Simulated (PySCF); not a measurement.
**How the numerical set-up moves the result for TeC**

Aim: see how much the energy and properties of TeC depend on the numerical set-up.

The runs use PySCF 2.14.0; method and basis as typed in the scripts.

3 further runs of the same task are left out: 2 for a known fault of the program, 1 that didn't finish.

### 1 Where the work starts

TeC: 2 atoms, charge 0, spin multiplicity 1.

Bond lengths: Te1–C2 2.131 Å.

### 2 The base run

Input file input.py:

```python
from pyscf import gto, scf
from pyscf.geomopt.geometric_solver import optimize

mol = gto.M(
    atom='Te 0 0 0; C 0 0 2.131',
    basis='lanl2dz',
    ecp={'Te': 'lanl2dz'},
    charge=0,
    spin=0,
    verbose=4,
)
mf = scf.RHF(mol)
mf.kernel()
mol_eq = optimize(mf, maxsteps=30)
print('optimised geometry (angstrom)')
print(mol_eq.tostring('raw'))
print('orbital energies (hartree):', mf.mo_energy[..., max(0, mol.nelec[1]-3):mol.nelec[0]+3].round(4))
```

Launch:

```sh
OMP_NUM_THREADS=1 python input.py
```

The log of this run is left out.

Base result: at the starting geometry E(SCF) = -45.539914 Eh, 10 cycles, optimised bond 1.911 Å in 5 steps; the optimisation lowers the energy by 0.548 eV.

### 3 Crenbl

Edit 1 changes basis set: lanl2dz → crenbl. The core potential changes with it: totals don't compare.

Changes to input.py since step 2:

```diff
@@ -5,4 +5,4 @@
     atom='Te 0 0 0; C 0 0 2.131',
-    basis='lanl2dz',
-    ecp={'Te': 'lanl2dz'},
+    basis='crenbl',
+    ecp={'Te': 'crenbl', 'C': 'crenbl'},
     charge=0,
```

Launch:

```sh
OMP_NUM_THREADS=1 python input.py
```

The program printed:

```text
[lines on the frontier levels of each cycle are left out]
PySCF version 2.14.0

[INPUT] verbose = 4
[INPUT] num. atoms = 2
[INPUT] num. electrons = 20
[INPUT] charge = 0
[INPUT] spin (= nelec alpha-beta = 2S) = 0
[INPUT] symmetry False subgroup None
[INPUT] Mole.unit = angstrom
[INPUT] Symbol           X                Y                Z      unit          X                Y                Z       unit  Magmom
[INPUT]  1 Te     0.000000000000   0.000000000000   0.000000000000 AA    0.000000000000   0.000000000000   0.000000000000 Bohr   0.0
[INPUT]  2 C      0.000000000000   0.000000000000   2.131000000000 AA    0.000000000000   0.000000000000   4.027006371448 Bohr   0.0

nuclear repulsion = 15.8926989670953
number of shells = 18
number of NR pGTOs = 48
number of NR cGTOs = 48
basis = crenbl
ecp = {'Te': 'crenbl', 'C': 'crenbl'}

******** <class 'pyscf.scf.hf.RHF'> ********
method = RHF
initial guess = minao
damping factor = 0
level_shift factor = 0
DIIS = <class 'pyscf.scf.diis.CDIIS'>
diis_start_cycle = 1
diis_space = 8
diis_damp = 0
SCF conv_tol = 1e-09
SCF conv_tol_grad = None
SCF max_cycles = 50
direct_scf = True
direct_scf_tol = 1e-13
Set gradient conv threshold to 3.16228e-05
Initial guess from minao.
init E= -89.296842535191
cycle= 1 E= -98.7559549566658  delta_E= -9.46  |g|=  1.9  |ddm|= 11.7
cycle= 2 E= -96.8496955619746  delta_E= 1.91  |g|= 2.83  |ddm|= 10.1
cycle= 3 E= -99.4898848878628  delta_E= -2.64  |g|= 0.609  |ddm|= 4.15
cycle= 4 E= -99.6316368936777  delta_E= -0.142  |g|= 0.187  |ddm|= 0.932
cycle= 5 E= -99.6453529468562  delta_E= -0.0137  |g|= 0.0409  |ddm|= 0.349
cycle= 6 E= -99.6471562834953  delta_E= -0.0018  |g|= 0.0233  |ddm|= 0.102
cycle= 7 E= -99.6478054175931  delta_E= -0.000649  |g|= 0.0177  |ddm|= 0.079
cycle= 8 E= -99.6481643751999  delta_E= -0.000359  |g|= 0.00255  |ddm|= 0.0944
cycle= 9 E= -99.6481724121704  delta_E= -8.04e-06  |g|= 0.000371  |ddm|= 0.0159
cycle= 10 E= -99.6481724988822  delta_E= -8.67e-08  |g|= 0.000161  |ddm|= 0.00163
cycle= 11 E= -99.6481725112175  delta_E= -1.23e-08  |g|= 1.12e-05  |ddm|= 0.000652
cycle= 12 E= -99.648172511291  delta_E= -7.35e-11  |g|= 1.84e-06  |ddm|= 4.36e-05
Extra cycle  E= -99.648172511293  delta_E= -1.96e-12  |g|= 1.34e-06  |ddm|= 6.72e-06
converged SCF energy = -99.648172511293
Create scanner for <class 'pyscf.grad.rhf.Gradients'>
Create scanner for <class 'pyscf.scf.hf.RHF'>
input.py

Current date and time:

#|     Arguments passed to driver run_optimizer():      |#
logIni                    <dir>
maxiter                   30
----------------------------------------------------------
Custom engine selected.
Bonds will be generated from interatomic distances less than 1.20 times sum of covalent radii
6 internal coordinates being used (instead of 6 Cartesians)
Internal coordinate system (atoms numbered from 1):
Distance 1-2
Translation-X 1-2
Translation-Y 1-2
Translation-Z 1-2
Rotation-A 1-2
Rotation-B 1-2
Rotation-C 1-2
> ===== Optimization Info: ====
> Job type: Energy minimization
> Maximum number of optimization cycles: 30
> Initial / maximum trust radius (Angstrom): 0.100 / 0.300
> Convergence Criteria:
> Will converge when all 5 criteria are reached:
>  |Delta-E| < 1.00e-06
>  RMS-Grad  < 3.00e-04
>  Max-Grad  < 4.50e-04
>  RMS-Disp  < 1.20e-03
>  Max-Disp  < 1.80e-03
> === End Optimization Info ===

Geometry optimization cycle 1
Cartesian coordinates (Angstrom)
 Atom        New coordinates             dX        dY        dZ
  Te   0.000000   0.000000   0.000000    0.000000  0.000000  0.000000
   C   0.000000   0.000000   2.131000    0.000000  0.000000  0.000000

WARN: Mole.unit (angstrom) is changed to Bohr

New geometry
   1 Te     0.000000000000   0.000000000000   0.000000000000 AA    0.000000000000   0.000000000000   0.000000000000 Bohr
   2 C      0.000000000000   0.000000000000   2.131000000000 AA    0.000000000000   0.000000000000   4.027006371448 Bohr

******** <class 'pyscf.scf.hf.RHF_Scanner'> ********
method = RHF_Scanner
initial guess = minao
damping factor = 0
level_shift factor = 0
DIIS = <class 'pyscf.scf.diis.CDIIS'>
diis_start_cycle = 1
diis_space = 8
diis_damp = 0
SCF conv_tol = 1e-09
SCF conv_tol_grad = None
SCF max_cycles = 50
direct_scf = True
direct_scf_tol = 1e-13
Set gradient conv threshold to 3.16228e-05
init E= -99.648172511293
cycle= 1 E= -99.6481725112929  delta_E= 8.53e-14  |g|= 1.57e-06  |ddm|= 6.4e-06
Extra cycle  E= -99.6481725112925  delta_E= 4.26e-13  |g|= 2.03e-06  |ddm|= 6e-06
converged SCF energy = -99.6481725112925

******** <class 'pyscf.grad.rhf.Gradients_Scanner'> for <class 'pyscf.scf.hf.RHF_Scanner'> ********
unit = Eh/Bohr
--------------- RHF_Scanner gradients ---------------
         x                y                z
0 Te    -0.0000000000     0.0000000000    -0.0964298593
1 C     0.0000000000    -0.0000000000     0.0964298593
----------------------------------------------
cycle 1: E = -99.6481725113  dE = -99.6482  norm(grad) = 0.136372
Step    0 : Gradient = 9.643e-02/9.643e-02 (rms/max) Energy = -99.6481725113
Hessian Eigenvalues: 5.00000e-02 5.00000e-02 5.00000e-02 ... 5.00000e-02 5.00000e-02 1.10312e-01

Geometry optimization cycle 2
Cartesian coordinates (Angstrom)
 Atom        New coordinates             dX        dY        dZ
  Te   0.000000  -0.000000   0.100000    0.000000 -0.000000  0.100000
   C  -0.000000   0.000000   2.031000   -0.000000  0.000000 -0.100000
New geometry
   1 Te     0.000000000000  -0.000000000000   0.100000000003 AA    0.000000000000  -0.000000000000   0.188972612463 Bohr
   2 C     -0.000000000000   0.000000000000   2.030999999997 AA   -0.000000000000   0.000000000000   3.838033758986 Bohr

******** <class 'pyscf.scf.hf.RHF_Scanner'> ********
method = RHF_Scanner
initial guess = minao
damping factor = 0
level_shift factor = 0
DIIS = <class 'pyscf.scf.diis.CDIIS'>
diis_start_cycle = 1
diis_space = 8
diis_damp = 0
SCF conv_tol = 1e-09
SCF conv_tol_grad = None
SCF max_cycles = 50
direct_scf = True
direct_scf_tol = 1e-13
Set gradient conv threshold to 3.16228e-05
init E= -99.7849859514384
cycle= 1 E= -99.6717425653312  delta_E= 0.113  |g|= 0.0832  |ddm|= 0.544
cycle= 2 E= -99.6734397124951  delta_E= -0.0017  |g|= 0.0397  |ddm|= 0.53
cycle= 3 E= -99.6738386271236  delta_E= -0.000399  |g|= 0.0212  |ddm|= 0.146
cycle= 4 E= -99.6739774269412  delta_E= -0.000139  |g|= 0.00469  |ddm|= 0.0383
cycle= 5 E= -99.6740035846717  delta_E= -2.62e-05  |g|= 0.00312  |ddm|= 0.0206
cycle= 6 E= -99.6740122899544  delta_E= -8.71e-06  |g|= 0.00089  |ddm|= 0.0148
cycle= 7 E= -99.6740136518424  delta_E= -1.36e-06  |g|= 0.000189  |ddm|= 0.0066
cycle= 8 E= -99.6740137043098  delta_E= -5.25e-08  |g|= 3.74e-05  |ddm|= 0.00099
cycle= 9 E= -99.6740137054266  delta_E= -1.12e-09  |g|= 2.85e-06  |ddm|= 0.000173
cycle= 10 E= -99.6740137054322  delta_E= -5.64e-12  |g|= 4.23e-07  |ddm|= 2.9e-05
Extra cycle  E= -99.6740137054322  delta_E= -1.42e-14  |g|= 1.32e-07  |ddm|= 2.92e-06
converged SCF energy = -99.6740137054322

******** <class 'pyscf.grad.rhf.Gradients_Scanner'> for <class 'pyscf.scf.hf.RHF_Scanner'> ********
unit = Eh/Bohr
--------------- RHF_Scanner gradients ---------------
         x                y                z
0 Te     0.0000000000    -0.0000000000    -0.0274502551
1 C    -0.0000000000     0.0000000000     0.0274502551
----------------------------------------------
cycle 2: E = -99.6740137054  dE = -0.0258412  norm(grad) = 0.0388205
Step    1 : Displace = 1.000e-01/1.000e-01 (rms/max) Trust = 1.000e-01 (=) Grad = 2.745e-02/2.745e-02 (rms/max) E (change) = -99.6740137054 (-2.584e-02) Quality = 0.905
Hessian Eigenvalues: 5.00000e-02 5.00000e-02 5.00000e-02 ... 5.00000e-02 5.00000e-02 1.82512e-01

Geometry optimization cycle 3
Cartesian coordinates (Angstrom)
 Atom        New coordinates             dX        dY        dZ
  Te  -0.000000  -0.000000   0.139795   -0.000000 -0.000000  0.039795
   C   0.000000   0.000000   1.991205    0.000000  0.000000 -0.039795
New geometry
   1 Te    -0.000000000000  -0.000000000000   0.139794741320 AA   -0.000000000000  -0.000000000000   0.264173774748 Bohr
   2 C      0.000000000000   0.000000000000   1.991205258680 AA    0.000000000000   0.000000000000   3.762832596699 Bohr

******** <class 'pyscf.scf.hf.RHF_Scanner'> ********
method = RHF_Scanner
initial guess = minao
damping factor = 0
level_shift factor = 0
DIIS = <class 'pyscf.scf.diis.CDIIS'>
diis_start_cycle = 1
diis_space = 8
diis_damp = 0
SCF conv_tol = 1e-09
SCF conv_tol_grad = None
SCF max_cycles = 50
direct_scf = True
direct_scf_tol = 1e-13
Set gradient conv threshold to 3.16228e-05
init E= -99.7267737213411
cycle= 1 E= -99.6738467052901  delta_E= 0.0529  |g|= 0.0377  |ddm|= 0.225
cycle= 2 E= -99.6741563187631  delta_E= -0.00031  |g|= 0.0209  |ddm|= 0.254
cycle= 3 E= -99.6742705061948  delta_E= -0.000114  |g|= 0.00922  |ddm|= 0.0693
cycle= 4 E= -99.6742952265955  delta_E= -2.47e-05  |g|= 0.00165  |ddm|= 0.0165
cycle= 5 E= -99.6742977206612  delta_E= -2.49e-06  |g|= 0.00101  |ddm|= 0.00761
cycle= 6 E= -99.6742984250984  delta_E= -7.04e-07  |g|= 0.000285  |ddm|= 0.00481
cycle= 7 E= -99.6742985347988  delta_E= -1.1e-07  |g|= 7.08e-05  |ddm|= 0.0021
cycle= 8 E= -99.6742985419061  delta_E= -7.11e-09  |g|= 1.36e-05  |ddm|= 0.000389
cycle= 9 E= -99.6742985420975  delta_E= -1.91e-10  |g|= 1.09e-06  |ddm|= 7.03e-05
Extra cycle  E= -99.6742985420982  delta_E= -7.67e-13  |g|= 4.12e-07  |ddm|= 9.66e-06
converged SCF energy = -99.6742985420982

******** <class 'pyscf.grad.rhf.Gradients_Scanner'> for <class 'pyscf.scf.hf.RHF_Scanner'> ********
unit = Eh/Bohr
--------------- RHF_Scanner gradients ---------------
         x                y                z
0 Te    -0.0000000000     0.0000000000     0.0270540261
1 C     0.0000000000    -0.0000000000    -0.0270540261
----------------------------------------------
cycle 3: E = -99.6742985421  dE = -0.000284837  norm(grad) = 0.0382602
Step    2 : Displace = 3.979e-02/3.979e-02 (rms/max) Trust = 1.414e-01 (+) Grad = 2.705e-02/2.705e-02 (rms/max) E (change) = -99.6742985421 (-2.848e-04) Quality = 0.138
Hessian Eigenvalues: 5.00000e-02 5.00000e-02 5.00000e-02 ... 5.00000e-02 5.00000e-02 3.62390e-01

Geometry optimization cycle 4
Cartesian coordinates (Angstrom)
 Atom        New coordinates             dX        dY        dZ
  Te  -0.000000  -0.000000   0.120042    0.000000  0.000000 -0.019753
   C   0.000000   0.000000   2.010958   -0.000000 -0.000000  0.019753
New geometry
   1 Te    -0.000000000000  -0.000000000000   0.120042018289 AA   -0.000000000000  -0.000000000000   0.226846538007 Bohr
   2 C      0.000000000000   0.000000000000   2.010957981710 AA    0.000000000000   0.000000000000   3.800159833441 Bohr

******** <class 'pyscf.scf.hf.RHF_Scanner'> ********
method = RHF_Scanner
initial guess = minao
damping factor = 0
level_shift factor = 0
DIIS = <class 'pyscf.scf.diis.CDIIS'>
diis_start_cycle = 1
diis_space = 8
diis_damp = 0
SCF conv_tol = 1e-09
SCF conv_tol_grad = None
SCF max_cycles = 50
direct_scf = True
direct_scf_tol = 1e-13
Set gradient conv threshold to 3.16228e-05
init E= -99.648113052306
cycle= 1 E= -99.675055788336  delta_E= -0.0269  |g|= 0.0196  |ddm|= 0.112
cycle= 2 E= -99.6751290257661  delta_E= -7.32e-05  |g|= 0.0124  |ddm|= 0.132
cycle= 3 E= -99.6751715931223  delta_E= -4.26e-05  |g|= 0.00498  |ddm|= 0.0378
cycle= 4 E= -99.6751789233857  delta_E= -7.33e-06  |g|= 0.000866  |ddm|= 0.00838
cycle= 5 E= -99.6751796190765  delta_E= -6.96e-07  |g|= 0.00053  |ddm|= 0.00393
cycle= 6 E= -99.6751798275498  delta_E= -2.08e-07  |g|= 0.000162  |ddm|= 0.00243
cycle= 7 E= -99.6751798651846  delta_E= -3.76e-08  |g|= 3.92e-05  |ddm|= 0.00116
cycle= 8 E= -99.6751798674938  delta_E= -2.31e-09  |g|= 7.56e-06  |ddm|= 0.000217
cycle= 9 E= -99.6751798675502  delta_E= -5.64e-11  |g|= 5.98e-07  |ddm|= 3.77e-05
Extra cycle  E= -99.6751798675505  delta_E= -3.41e-13  |g|= 2.2e-07  |ddm|= 5.18e-06
converged SCF energy = -99.6751798675505

******** <class 'pyscf.grad.rhf.Gradients_Scanner'> for <class 'pyscf.scf.hf.RHF_Scanner'> ********
unit = Eh/Bohr
--------------- RHF_Scanner gradients ---------------
         x                y                z
0 Te     0.0000000000    -0.0000000000    -0.0025434250
1 C    -0.0000000000     0.0000000000     0.0025434250
----------------------------------------------
cycle 4: E = -99.6751798676  dE = -0.000881325  norm(grad) = 0.00359695
Step    3 : Displace = 1.975e-02/1.975e-02 (rms/max) Trust = 1.990e-02 (-) Grad = 2.543e-03/2.543e-03 (rms/max) E (change) = -99.6751798676 (-8.813e-04) Quality = 0.873
Hessian Eigenvalues: 5.00000e-02 5.00000e-02 5.00000e-02 ... 5.00000e-02 5.00000e-02 3.96459e-01

Geometry optimization cycle 5
Cartesian coordinates (Angstrom)
 Atom        New coordinates             dX        dY        dZ
  Te  -0.000000   0.000000   0.121739   -0.000000  0.000000  0.001697
   C   0.000000  -0.000000   2.009261    0.000000 -0.000000 -0.001697
New geometry
   1 Te    -0.000000000000   0.000000000000   0.121739447241 AA   -0.000000000000   0.000000000000   0.230054213842 Bohr
   2 C      0.000000000000  -0.000000000000   2.009260552758 AA    0.000000000000  -0.000000000000   3.796952157605 Bohr

******** <class 'pyscf.scf.hf.RHF_Scanner'> ********
method = RHF_Scanner
initial guess = minao
damping factor = 0
level_shift factor = 0
DIIS = <class 'pyscf.scf.diis.CDIIS'>
diis_start_cycle = 1
diis_space = 8
diis_damp = 0
SCF conv_tol = 1e-09
SCF conv_tol_grad = None
SCF max_cycles = 50
direct_scf = True
direct_scf_tol = 1e-13
Set gradient conv threshold to 3.16228e-05
init E= -99.6774627752621
cycle= 1 E= -99.6751878440941  delta_E= 0.00227  |g|= 0.00164  |ddm|= 0.00963
cycle= 2 E= -99.6751883898391  delta_E= -5.46e-07  |g|= 0.000985  |ddm|= 0.011
cycle= 3 E= -99.6751886536555  delta_E= -2.64e-07  |g|= 0.000418  |ddm|= 0.00312
cycle= 4 E= -99.6751887053529  delta_E= -5.17e-08  |g|= 7.33e-05  |ddm|= 0.000712
cycle= 5 E= -99.6751887104045  delta_E= -5.05e-09  |g|= 4.53e-05  |ddm|= 0.000332
cycle= 6 E= -99.6751887119194  delta_E= -1.51e-09  |g|= 1.36e-05  |ddm|= 0.000209
cycle= 7 E= -99.6751887121865  delta_E= -2.67e-10  |g|= 3.31e-06  |ddm|= 9.84e-05
Extra cycle  E= -99.6751887121973  delta_E= -1.07e-11  |g|= 1.84e-06  |ddm|= 8.77e-06
converged SCF energy = -99.6751887121973

******** <class 'pyscf.grad.rhf.Gradients_Scanner'> for <class 'pyscf.scf.hf.RHF_Scanner'> ********
unit = Eh/Bohr
--------------- RHF_Scanner gradients ---------------
         x                y                z
0 Te    -0.0000000000     0.0000000000    -0.0002076031
1 C     0.0000000000    -0.0000000000     0.0002076031
----------------------------------------------
cycle 5: E = -99.6751887122  dE = -8.84465e-06  norm(grad) = 0.000293595
Step    4 : Displace = 1.697e-03/1.697e-03 (rms/max) Trust = 2.814e-02 (+) Grad = 2.076e-04/2.076e-04 (rms/max) E (change) = -99.6751887122 (-8.845e-06) Quality = 1.084
Hessian Eigenvalues: 5.00000e-02 5.00000e-02 5.00000e-02 ... 5.00000e-02 5.00000e-02 3.64099e-01

Geometry optimization cycle 6
Cartesian coordinates (Angstrom)
 Atom        New coordinates             dX        dY        dZ
  Te  -0.000000  -0.000000   0.121890    0.000000 -0.000000  0.000151
   C   0.000000   0.000000   2.009110   -0.000000  0.000000 -0.000151
New geometry
   1 Te    -0.000000000000  -0.000000000000   0.121890311244 AA   -0.000000000000  -0.000000000000   0.230339305490 Bohr
   2 C      0.000000000000   0.000000000000   2.009109688755 AA    0.000000000000   0.000000000000   3.796667065958 Bohr

******** <class 'pyscf.scf.hf.RHF_Scanner'> ********
method = RHF_Scanner
initial guess = minao
damping factor = 0
level_shift factor = 0
DIIS = <class 'pyscf.scf.diis.CDIIS'>
diis_start_cycle = 1
diis_space = 8
diis_damp = 0
SCF conv_tol = 1e-09
SCF conv_tol_grad = None
SCF max_cycles = 50
direct_scf = True
direct_scf_tol = 1e-13
Set gradient conv threshold to 3.16228e-05
init E= -99.675391323739
cycle= 1 E= -99.6751887639848  delta_E= 0.000203  |g|= 0.000147  |ddm|= 0.000857
cycle= 2 E= -99.6751887683025  delta_E= -4.32e-09  |g|= 8.9e-05  |ddm|= 0.000986
cycle= 3 E= -99.6751887704788  delta_E= -2.18e-09  |g|= 3.75e-05  |ddm|= 0.000279
cycle= 4 E= -99.6751887708964  delta_E= -4.18e-10  |g|= 6.76e-06  |ddm|= 6.38e-05
Extra cycle  E= -99.6751887709369  delta_E= -4.05e-11  |g|= 3.75e-06  |ddm|= 2.73e-05
converged SCF energy = -99.6751887709369

******** <class 'pyscf.grad.rhf.Gradients_Scanner'> for <class 'pyscf.scf.hf.RHF_Scanner'> ********
unit = Eh/Bohr
--------------- RHF_Scanner gradients ---------------
         x                y                z
0 Te     0.0000000000    -0.0000000000     0.0000025943
1 C    -0.0000000000     0.0000000000    -0.0000025943
----------------------------------------------
cycle 6: E = -99.6751887709  dE = -5.87397e-08  norm(grad) = 3.66891e-06
Step    5 : Displace = 1.509e-04/1.509e-04 (rms/max) Trust = 3.979e-02 (+) Grad = 2.594e-06/2.594e-06 (rms/max) E (change) = -99.6751887709 (-5.874e-08) Quality = 0.992
Hessian Eigenvalues: 5.00000e-02 5.00000e-02 5.00000e-02 ... 5.00000e-02 5.00000e-02 3.64099e-01
Converged! =D

    #| If this code has benefited your research, please support us by citing: |#
    #| Wang, L.-P.; Song, C.C. (2016) "Geometry optimization made simple with |#
    #| translation and rotation coordinates", J. Chem, Phys. 144, 214108.     |#
    #|                                     |#
optimised geometry (angstrom)
Te         -0.00000000       -0.00000000        0.12189031
C           0.00000000        0.00000000        2.00910969
orbital energies (hartree): [-0.4213 -0.3516 -0.3516 -0.0038 -0.0038  0.0989]
```

It took 4.3 s on 1 thread of Intel Xeon 6975P-C, shared host; peak memory 0.14 GiB.

Outcome: at the starting geometry E(SCF) = -99.648173 Eh, 12 cycles, optimised bond 1.887 Å in 6 steps; the optimisation lowers the energy by 0.735 eV.

Step by step:

| step | energy from step 1 (hartree) |
| --- | --- |
| 1 | 0.000000 |
| 2 | -0.025841 |
| 3 | -0.026126 |
| 4 | -0.027007 |
| 5 | -0.027016 |
| 6 | -0.027016 |

The bond:

| bond | before (Å) | after (Å) | change (Å) |
| --- | --- | --- | --- |
| Te1–C2 | 2.131 | 1.887 | -0.244 |

[end of part 1 of 4]
